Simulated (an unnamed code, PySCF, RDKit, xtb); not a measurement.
# Isomers of C3H13BSSi, a sample narrowed down, part 2 of 3

Which of a sample of isomers of C3H13BSSi is the most stable in the gas at 298.15 K, and what are its properties? The sample is small against all isomers, and the most stable one of this formula need not be in it.

xtb, the unnamed code and PySCF; isolated molecules. The steps go on from the part before.

### 6 After refinement

```tsv
label	spin	r2SCAN-D4/def2-SVP (kcal/mol)	B3LYP/def2-SVP, relaxed (kcal/mol)	time
c030a	singlet	0.0	0.0	24 s
c057c	singlet	2.7	2.2	21 s
c359a	singlet	7.5	7.5	23 s
c404a	singlet	16.6	15.9	20 s
```

c030a: Some bond lengths: C2–C3 1.522 Å, C1–B4 1.602 Å, C2–S5 1.849 Å, B4–S5 2.125 Å, S5–Si6 2.194 Å, C1–H7 1.106 Å, C1–H8 1.105 Å, C1–H9 1.104 Å, B4–H10 1.223 Å, B4–H11 1.221 Å, Si6–H12 1.489 Å, Si6–H13 1.487 Å, Si6–H14 1.483 Å, C2–H15 1.100 Å, C2–H16 1.100 Å, C3–H17 1.102 Å. Some angles: C3–C2–S5 114.1°, C1–B4–S5 107.0°, C2–S5–B4 102.0°, C2–S5–Si6 101.9°, B4–S5–Si6 99.1°, C2–C3–H17 112.2°, C2–C3–H18 111.5°, C2–C3–H19 109.6°, C3–C2–H15 112.7°, C3–C2–H16 111.8°.

c057c: Some bond lengths: C1–C2 1.534 Å, C2–B4 1.605 Å, C3–S5 1.833 Å, B4–S5 2.118 Å, S5–Si6 2.192 Å, C1–H7 1.104 Å, C1–H8 1.104 Å, C1–H9 1.103 Å, C2–H10 1.109 Å, C2–H11 1.108 Å, B4–H12 1.221 Å, B4–H13 1.223 Å, C3–H14 1.098 Å, C3–H15 1.098 Å, C3–H16 1.099 Å, Si6–H17 1.485 Å. Some angles: C1–C2–B4 116.8°, C2–B4–S5 107.7°, C3–S5–B4 104.4°, C3–S5–Si6 101.6°, B4–S5–Si6 98.7°, C1–C2–H10 109.0°, C1–C2–H11 109.8°, B4–C2–H10 104.5°, B4–C2–H11 111.7°, C2–C1–H7 112.7°.

c359a: Some bond lengths: C3–B4 1.613 Å, C1–S5 1.817 Å, C2–S5 1.816 Å, B4–S5 2.035 Å, C3–Si6 1.886 Å, C1–H7 1.099 Å, C1–H8 1.098 Å, C1–H9 1.099 Å, C2–H10 1.099 Å, C2–H11 1.099 Å, C2–H12 1.098 Å, B4–H13 1.224 Å, B4–H14 1.223 Å, C3–H15 1.107 Å, C3–H16 1.106 Å, Si6–H17 1.495 Å. Some angles: C3–B4–S5 108.6°, B4–C3–Si6 110.9°, C1–S5–C2 100.6°, C1–S5–B4 104.4°, C2–S5–B4 102.0°, C3–B4–H13 116.2°, C3–B4–H14 115.3°, S5–B4–H13 102.0°, S5–B4–H14 98.8°, B4–C3–H15 113.2°.

c404a: Some bond lengths: C2–C3 1.526 Å, C1–S5 1.817 Å, C2–S5 1.839 Å, B4–S5 1.979 Å, C3–Si6 1.905 Å, B4–H7 1.219 Å, B4–H8 1.219 Å, B4–H9 1.220 Å, C1–H10 1.098 Å, C1–H11 1.099 Å, C1–H12 1.098 Å, C2–H13 1.102 Å, C2–H14 1.101 Å, C3–H15 1.104 Å, C3–H16 1.104 Å, Si6–H17 1.491 Å. Some angles: C2–C3–Si6 113.9°, C3–C2–S5 114.6°, C1–S5–C2 101.3°, C1–S5–B4 103.5°, C2–S5–B4 103.3°, C2–C3–H15 110.3°, C2–C3–H16 111.0°, Si6–C3–H15 107.8°, Si6–C3–H16 107.1°, C3–C2–H13 113.0°.

### 7 Vibrations and thermal terms

The lowest few in one piece go on as finalists (c404a drops out). In this search the thermal terms come from GFN2-xTB at its own nearest minimum. The first, c030a:

start.xyz

```xyz
19
c030a
C      0.457241    -2.541401    -1.475666
C     -0.413479     1.260043     0.676466
C     -1.153299     2.587687     0.595108
B      0.755373    -1.395185    -0.396255
S     -0.515165     0.242757    -0.864714
Si     0.816879     1.339454    -2.220350
H      1.095037    -3.408876    -1.222608
H      0.710260    -2.270421    -2.516091
H     -0.584910    -2.904505    -1.464868
H      1.858553    -0.869047    -0.438249
H      0.350977    -1.594680     0.738312
H      0.095950     2.504032    -2.805362
H      1.997503     1.805151    -1.445863
H      1.178092     0.370173    -3.282960
H      0.651809     1.381680     0.923328
H     -0.849279     0.596080     1.437231
H     -0.709642     3.265524    -0.151477
H     -2.213471     2.443673     0.336301
H     -1.106724     3.096528     1.571766
```

Run with:

```
$ xtb start.xyz --gfn 2 --ohess tight
```

The log of the run (excerpt; [...] marks lines left out):

```text
[...]
         ::                     SUMMARY                     ::
         :::::::::::::::::::::::::::::::::::::::::::::::::::::
         :: total energy             -19.278232879794 Eh    ::
         :: gradient norm              0.000263759851 Eh/a0 ::
         :: HOMO-LUMO gap              3.853402065244 eV    ::
         ::.................................................::
         :: SCC energy               -19.501923909973 Eh    ::
         :: -> isotropic ES            0.056129712019 Eh    ::
         :: -> anisotropic ES          0.004184341025 Eh    ::
         :: -> anisotropic XC          0.005735881625 Eh    ::
         :: -> dispersion             -0.014933141371 Eh    ::
         :: repulsion energy           0.223691030179 Eh    ::
         :: add. restraining           0.000000000000 Eh    ::
         :: total charge               0.000000000000 e     ::
         :::::::::::::::::::::::::::::::::::::::::::::::::::::
[...]
          | TOTAL ENERGY              -19.278232879796 Eh   |
          | TOTAL ENTHALPY            -19.116294544172 Eh   |
          | TOTAL FREE ENERGY         -19.164472241030 Eh   |
          | GRADIENT NORM               0.000263860717 Eh/α |
[...]
```

### 8 Thermal terms of the finalists

As xtb prints them, at 298.15 K, with its own treatment of low modes:

```tsv
label	SMILES	spin	lowest mode (cm⁻¹)	zero-point (kcal/mol)	G − E (kcal/mol)
c030a	C[BH2-][S@+]([SiH3])CC	singlet	63	94.0	71.4
c057c	CC[BH2-][S@+](C)[SiH3]	singlet	27	94.0	71.1
c359a	C[S+](C)[BH2-]C[SiH3]	singlet	55	92.7	69.8
```

### 9 Energies at the top level

Single points at CCSD(T)/def2-SVP + MP2/def2-TZVPP - MP2/def2-SVP on the refined geometries decide the order.

c030a, CCSD(T)/def2-SVP:

input.yaml

```yaml
crystal:
  periodic: [false, false, false]
  atoms:
    - {symbol: C, position_ang: [0.457241, -2.541401, -1.475666]}
    - {symbol: C, position_ang: [-0.413479, 1.260043, 0.676466]}
    - {symbol: C, position_ang: [-1.153299, 2.587687, 0.595108]}
    - {symbol: B, position_ang: [0.755373, -1.395185, -0.396255]}
    - {symbol: S, position_ang: [-0.515165, 0.242757, -0.864714]}
    - {symbol: Si, position_ang: [0.816879, 1.339454, -2.220350]}
    - {symbol: H, position_ang: [1.095037, -3.408876, -1.222608]}
    - {symbol: H, position_ang: [0.710260, -2.270421, -2.516091]}
    - {symbol: H, position_ang: [-0.584910, -2.904505, -1.464868]}
    - {symbol: H, position_ang: [1.858553, -0.869047, -0.438249]}
    - {symbol: H, position_ang: [0.350977, -1.594680, 0.738312]}
    - {symbol: H, position_ang: [0.095950, 2.504032, -2.805362]}
    - {symbol: H, position_ang: [1.997503, 1.805151, -1.445863]}
    - {symbol: H, position_ang: [1.178092, 0.370173, -3.282960]}
    - {symbol: H, position_ang: [0.651809, 1.381680, 0.923328]}
    - {symbol: H, position_ang: [-0.849279, 0.596080, 1.437231]}
    - {symbol: H, position_ang: [-0.709642, 3.265524, -0.151477]}
    - {symbol: H, position_ang: [-2.213471, 2.443673, 0.336301]}
    - {symbol: H, position_ang: [-1.106724, 3.096528, 1.571766]}
basis:
  gaussian: {orbitals: def2-SVP}
correlation: {method: ccsd_t, frozen_orbitals: {H: 0, Si: 5, C: 1, B: 1, S: 5}}
```

Run with:

```
$ dft run input.yaml --threads 4 --pin off --max-ram 7830MiB --events-out events.jsonl --progress --plain --runs-dir runs
```

The log of the run (excerpt; [...] marks lines left out):

```text
Warning: RAYON_NUM_THREADS=4 ignored (pool sized by the plan → 4); use --threads N
Functional definition: HF
  name "HF"
[...]
1583 factors; integrals over basis functions are off by at most 1.5e-3 eV
[...]
mean field -22639.78362662 eV, -831.9967024818 hartree, gradient 3.6e-6 eV, S^2 0.000000; 0 other end points of the search recorded, 0 dependent functions left out
14 core orbitals not correlated: weight in the atoms' cores, before any rotation towards them, 1.000 or more for the frozen orbitals, at most 0.000 for the correlated occupied ones
reference -22639.78362662 eV, -831.9967024818 hartree; 19, 19 occupied and 124, 124 virtual orbitals, 1583 factors
second order -21.33704840 eV of doubles, -0.00000000 eV of singles
cycle   1  -23.14975998 eV  change    -1.8e0 eV  update   1.0e-1
[...]
cycle   8  -23.94608755 eV  change   -7.1e-6 eV  update   4.3e-5
perturbative correction -0.71764532 eV, -0.0263729790 hartree
Total energy: -22664.44735948 eV, -832.9030779468 hartree
```

Run time: 24 s. Hardware: 4 threads of Arm Neoverse V2, shared host; peak memory 1.5 GiB.

### 10 c030a at MP2/def2-TZVPP

input.yaml

```yaml
crystal:
  periodic: [false, false, false]
  atoms:
    - symbol: C
      position_ang: [0.457241, -2.541401, -1.475666]
    - symbol: C
      position_ang: [-0.413479, 1.260043, 0.676466]
    - symbol: C
      position_ang: [-1.153299, 2.587687, 0.595108]
    - symbol: B
      position_ang: [0.755373, -1.395185, -0.396255]
    - symbol: S
      position_ang: [-0.515165, 0.242757, -0.864714]
    - symbol: Si
      position_ang: [0.816879, 1.339454, -2.220350]
    - symbol: H
      position_ang: [1.095037, -3.408876, -1.222608]
    - symbol: H
      position_ang: [0.710260, -2.270421, -2.516091]
    - symbol: H
      position_ang: [-0.584910, -2.904505, -1.464868]
    - symbol: H
      position_ang: [1.858553, -0.869047, -0.438249]
    - symbol: H
      position_ang: [0.350977, -1.594680, 0.738312]
    - symbol: H
      position_ang: [0.095950, 2.504032, -2.805362]
    - symbol: H
      position_ang: [1.997503, 1.805151, -1.445863]
    - symbol: H
      position_ang: [1.178092, 0.370173, -3.282960]
    - symbol: H
      position_ang: [0.651809, 1.381680, 0.923328]
    - symbol: H
      position_ang: [-0.849279, 0.596080, 1.437231]
    - symbol: H
      position_ang: [-0.709642, 3.265524, -0.151477]
    - symbol: H
      position_ang: [-2.213471, 2.443673, 0.336301]
    - symbol: H
      position_ang: [-1.106724, 3.096528, 1.571766]
basis:
  gaussian:
    orbitals: def2-TZVPP
magnetization:
  spin_polarized: false
correlation:
  method: mp2
  frozen_orbitals: {H: 0, Si: 5, C: 1, B: 1, S: 5}
```

Run with:

```
$ dft run input.yaml --threads 4 --pin off --max-ram 7830MiB --events-out events.jsonl --progress --plain --runs-dir runs
```

The log of the run (excerpt; [...] marks lines left out):

```text
Warning: RAYON_NUM_THREADS=4 ignored (pool sized by the plan → 4); use --threads N
Functional definition: HF
  name "HF"
[...]
2222 factors; integrals over basis functions are off by at most 1.2e-3 eV
[...]
mean field -22650.61438239 eV, -832.3947254152 hartree, gradient 2.9e-6 eV, S^2 0.000000; 0 other end points of the search recorded, 0 dependent functions left out
14 core orbitals not correlated: weight in the atoms' cores, before any rotation towards them, 1.000 or more for the frozen orbitals, at most 0.000 for the correlated occupied ones
reference -22650.61438239 eV, -832.3947254152 hartree; 19, 19 occupied and 357, 357 virtual orbitals, 2222 factors
second order -26.54668534 eV of doubles, -0.00000000 eV of singles
Total energy: -22677.16106774 eV, -833.3702981076 hartree
```

Run time: 8.4 s. Hardware: 4 threads of Arm Neoverse V2, shared host; peak memory 1.5 GiB.

### 11 c057c at CCSD(T)/def2-SVP

input.yaml

```yaml
crystal:
  periodic: [false, false, false]
  atoms:
    - symbol: C
      position_ang: [-0.392063, -1.617018, -2.325091]
    - symbol: C
      position_ang: [0.321818, -0.263414, -2.224884]
    - symbol: C
      position_ang: [-0.676224, 1.766092, 0.805713]
    - symbol: B
      position_ang: [1.225255, -0.016225, -0.921470]
    - symbol: S
      position_ang: [-0.066601, 0.038179, 0.756424]
    - symbol: Si
      position_ang: [1.447795, 0.059404, 2.341648]
    - symbol: H
      position_ang: [-0.939040, -1.740620, -3.275818]
    - symbol: H
      position_ang: [-1.125978, -1.751311, -1.510954]
    - symbol: H
      position_ang: [0.325704, -2.450816, -2.245603]
    - symbol: H
      position_ang: [1.027303, -0.162977, -3.074356]
    - symbol: H
      position_ang: [-0.405720, 0.557384, -2.379909]
    - symbol: H
      position_ang: [1.762151, 1.075938, -0.823462]
    - symbol: H
      position_ang: [1.932513, -0.951108, -0.571871]
    - symbol: H
      position_ang: [-1.218987, 1.949207, 1.742866]
    - symbol: H
      position_ang: [-1.363767, 1.873234, -0.043663]
    - symbol: H
      position_ang: [0.159732, 2.468482, 0.684952]
    - symbol: H
      position_ang: [2.514400, 1.034804, 1.998941]
    - symbol: H
      position_ang: [0.766492, 0.456425, 3.605427]
    - symbol: H
      position_ang: [1.954012, -1.331661, 2.425243]
basis:
  gaussian:
    orbitals: def2-SVP
correlation:
  method: ccsd_t
  frozen_orbitals: {H: 0, Si: 5, C: 1, B: 1, S: 5}
```

Run with:

```
$ dft run input.yaml --threads 4 --pin off --max-ram 7830MiB --events-out events.jsonl --progress --plain --runs-dir runs
```

The log of the run (excerpt; [...] marks lines left out):

```text
Warning: RAYON_NUM_THREADS=4 ignored (pool sized by the plan → 4); use --threads N
Functional definition: HF
  name "HF"
[...]
1584 factors; integrals over basis functions are off by at most 1.3e-3 eV
[...]
mean field -22639.69607783 eV, -831.9934851231 hartree, gradient 5.3e-6 eV, S^2 0.000000; 0 other end points of the search recorded, 0 dependent functions left out
14 core orbitals not correlated: weight in the atoms' cores, before any rotation towards them, 1.000 or more for the frozen orbitals, at most 0.000 for the correlated occupied ones
reference -22639.69607783 eV, -831.9934851231 hartree; 19, 19 occupied and 124, 124 virtual orbitals, 1584 factors
second order -21.30978561 eV of doubles, -0.00000000 eV of singles
cycle   1  -23.13678614 eV  change    -1.8e0 eV  update   1.0e-1
[...]
cycle   8  -23.93156935 eV  change   -3.5e-6 eV  update   4.5e-5
perturbative correction -0.71118382 eV, -0.0261355235 hartree
Total energy: -22664.33883101 eV, -832.8990895990 hartree
```

Wall time 24 s (4 threads of Arm Neoverse V2, shared host); peak memory 1.5 GiB.

### 12 Putting it together

Energies in kcal/mol from c030a; G adds the thermal terms to the CCSD(T)/def2-SVP + MP2/def2-TZVPP - MP2/def2-SVP energy. The columns left of the relaxed level are at the tight-binding geometries.

```tsv
label	SMILES	spin	GFN2-xTB	HF/STO-3G	r2SCAN-D4/def2-SVP	B3LYP/def2-SVP	HF/def2-SVP	MP2/def2-SVP	CCSD(T)/def2-SVP + MP2/def2-TZVPP - MP2/def2-SVP	G	share at equilibrium	T1
c030a	C[BH2-][S@+]([SiH3])CC	singlet	0.0	0.0	0.0	0.0	0.0	0.0	0.0	0.0	96.8 %	0.009
c057c	CC[BH2-][S@+](C)[SiH3]	singlet	2.7	0.5	2.7	2.2	2.0	2.6	2.3	2.0	3.1 %	0.009
c359a	C[S+](C)[BH2-]C[SiH3]	singlet	23.2	8.1	7.5	7.5	9.5	8.4	6.3	4.7	< 0.1 %	0.009
```

Lowest found: c030a, `C[BH2-][S@+]([SiH3])CC`, a singlet. Some bond lengths: C2–C3 1.522 Å, C1–B4 1.602 Å, C2–S5 1.849 Å, B4–S5 2.125 Å, S5–Si6 2.194 Å, C1–H7 1.106 Å, C1–H8 1.105 Å, C1–H9 1.104 Å, B4–H10 1.223 Å, B4–H11 1.221 Å, Si6–H12 1.489 Å, Si6–H13 1.487 Å, Si6–H14 1.483 Å, C2–H15 1.100 Å, C2–H16 1.100 Å, C3–H17 1.102 Å. Some angles: C3–C2–S5 114.1°, C1–B4–S5 107.0°, C2–S5–B4 102.0°, C2–S5–Si6 101.9°, B4–S5–Si6 99.1°, C2–C3–H17 112.2°, C2–C3–H18 111.5°, C2–C3–H19 109.6°, C3–C2–H15 112.7°, C3–C2–H16 111.8°.

```xyz
19

C     0.4572   -2.5414   -1.4757
C    -0.4135    1.2600    0.6765
C    -1.1533    2.5877    0.5951
B     0.7554   -1.3952   -0.3963
S    -0.5152    0.2428   -0.8647
Si    0.8169    1.3395   -2.2203
H     1.0950   -3.4089   -1.2226
H     0.7103   -2.2704   -2.5161
H    -0.5849   -2.9045   -1.4649
H     1.8586   -0.8690   -0.4382
H     0.3510   -1.5947    0.7383
H     0.0959    2.5040   -2.8054
H     1.9975    1.8052   -1.4459
H     1.1781    0.3702   -3.2830
H     0.6518    1.3817    0.9233
H    -0.8493    0.5961    1.4372
H    -0.7096    3.2655   -0.1515
H    -2.2135    2.4437    0.3363
H    -1.1067    3.0965    1.5718
```

### 13 Density, orbitals and dipole (PBE0/def2-SVPD)

input.yaml

```yaml
crystal:
  periodic: [false, false, false]
  atoms:
    - symbol: C
      position_ang: [0.457241, -2.541401, -1.475666]
    - symbol: C
      position_ang: [-0.413479, 1.260043, 0.676466]
    - symbol: C
      position_ang: [-1.153299, 2.587687, 0.595108]
    - symbol: B
      position_ang: [0.755373, -1.395185, -0.396255]
    - symbol: S
      position_ang: [-0.515165, 0.242757, -0.864714]
    - symbol: Si
      position_ang: [0.816879, 1.339454, -2.220350]
    - symbol: H
      position_ang: [1.095037, -3.408876, -1.222608]
    - symbol: H
      position_ang: [0.710260, -2.270421, -2.516091]
    - symbol: H
      position_ang: [-0.584910, -2.904505, -1.464868]
    - symbol: H
      position_ang: [1.858553, -0.869047, -0.438249]
    - symbol: H
      position_ang: [0.350977, -1.594680, 0.738312]
    - symbol: H
      position_ang: [0.095950, 2.504032, -2.805362]
    - symbol: H
      position_ang: [1.997503, 1.805151, -1.445863]
    - symbol: H
      position_ang: [1.178092, 0.370173, -3.282960]
    - symbol: H
      position_ang: [0.651809, 1.381680, 0.923328]
    - symbol: H
      position_ang: [-0.849279, 0.596080, 1.437231]
    - symbol: H
      position_ang: [-0.709642, 3.265524, -0.151477]
    - symbol: H
      position_ang: [-2.213471, 2.443673, 0.336301]
    - symbol: H
      position_ang: [-1.106724, 3.096528, 1.571766]
basis:
  gaussian: {orbitals: def2-SVPD}
hamiltonian: {xc: pbe0}
output: {forces: true, orbitals: {seedname: orbitals}}
```

Run with:

```
$ dft run input.yaml --threads 4 --pin off --max-ram 7830MiB --events-out events.jsonl --progress --plain --runs-dir runs
```

The log of the run (excerpt; [...] marks lines left out):

```text
Warning: RAYON_NUM_THREADS=4 ignored (pool sized by the plan → 4); use --threads N
Functional definition: PBE0
  name "PBE0"
[...]
2018 factors; their error is unknown
[...]
mean field -22692.20314783 eV, -833.9230843549 hartree, gradient 1.3e-5 eV, S^2 0.000000; 0 other end points of the search recorded, 0 dependent functions left out
[...]
reference -22692.20319769 eV, -833.9230861872 hartree; 33, 33 occupied and 202, 202 virtual orbitals, 2018 factors
[...]
Atom 14 at     0.651809     1.381680     0.923328 Å, force    -0.042828    -0.007354    -0.032545 eV/Å
Atom 15 at    -0.849279     0.596080     1.437231 Å, force     0.008713     0.026410    -0.039168 eV/Å
Atom 16 at    -0.709642     3.265524    -0.151477 Å, force    -0.015920    -0.074146     0.045105 eV/Å
Atom 17 at    -2.213471     2.443673     0.336301 Å, force     0.087036    -0.007796     0.017415 eV/Å
Atom 18 at    -1.106724     3.096528     1.571766 Å, force     0.008991    -0.063322    -0.075705 eV/Å
Dipole moment:    -0.194725     0.849624     0.004684 e Å
```

Wall time 6 s (4 threads of Arm Neoverse V2, shared host); peak memory 0.88 GiB.

(Part 2 of 3 ends here.)
